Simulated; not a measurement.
# PI2: the cost of one run

Method: DFT PBE, scalar-relativistic, plane waves, PAW.

**1. The system as given**

It takes space group P-1 (No. 2, triclinic). The conventional cell has a = 4.461 Å, b = 7.044 Å, c = 7.346 Å, α = 80.75°, β = 73.85°, γ = 81.78°. Around P (site symmetry 1) lie 1 P at 2.23 Å and 2 I at 2.47 Å. Around I (site symmetry 1) lie 1 P at 2.47 Å.

Coordinates:

```
P I
1.0
     4.46100    0.00000    0.00000
     1.00711    6.97163    0.00000
     2.04331    0.89790    6.99874
P I
2 4
Direct
  0.60700 0.13950 0.96280
  0.39300 0.86050 0.03720
  0.44239 0.22834 0.66245
  0.55761 0.77166 0.33755
  0.18239 0.30850 0.19424
  0.81761 0.69150 0.80576
```

(A quick probe on a coarse mesh, which set the mesh and smearing, is not shown.)

**3. Relaxing cell and atoms**

input.yaml reads:

```yaml
crystal:
  lattice:
    - [4.461, 0.0, 0.0]
    - [1.00711, 6.97163, 0.0]
    - [2.04331, 0.8979, 6.99874]
  atoms:
    - { symbol: P, position: [0.607, 0.1395, 0.9628] }
    - { symbol: P, position: [0.393, 0.8605, 0.0372] }
    - { symbol: I, position: [0.44239, 0.22834, 0.66245] }
    - { symbol: I, position: [0.55761, 0.77166, 0.33755] }
    - { symbol: I, position: [0.18239, 0.3085, 0.19424] }
    - { symbol: I, position: [0.81761, 0.6915, 0.80576] }
basis:
  ecutwfc: 420
kpoints:
  mp_grid: { grid: [6, 4, 4] }
hamiltonian:
  xc: pbe
scf:
  occupations: { method: gaussian, width: 0.02 }
output:
  forces: true
  stress: true
  eigenvalues: true
relax:
  adjacent_minimum: "off"
  f_tol: 0.01
  max_steps: 80
  cell: { stress_tol: 0.05 }
```

Started as:

```sh
> dft run input.yaml --threads 1 --pin off --max-ram 2560MiB --backend cpu --events-out ev --progress --plain --runs-dir out
```

**Question.** How long does this run take on 1 thread of Arm Neoverse V1, shared host, and how much memory does it need?

About 11 min, with a peak of 0.77 GiB.
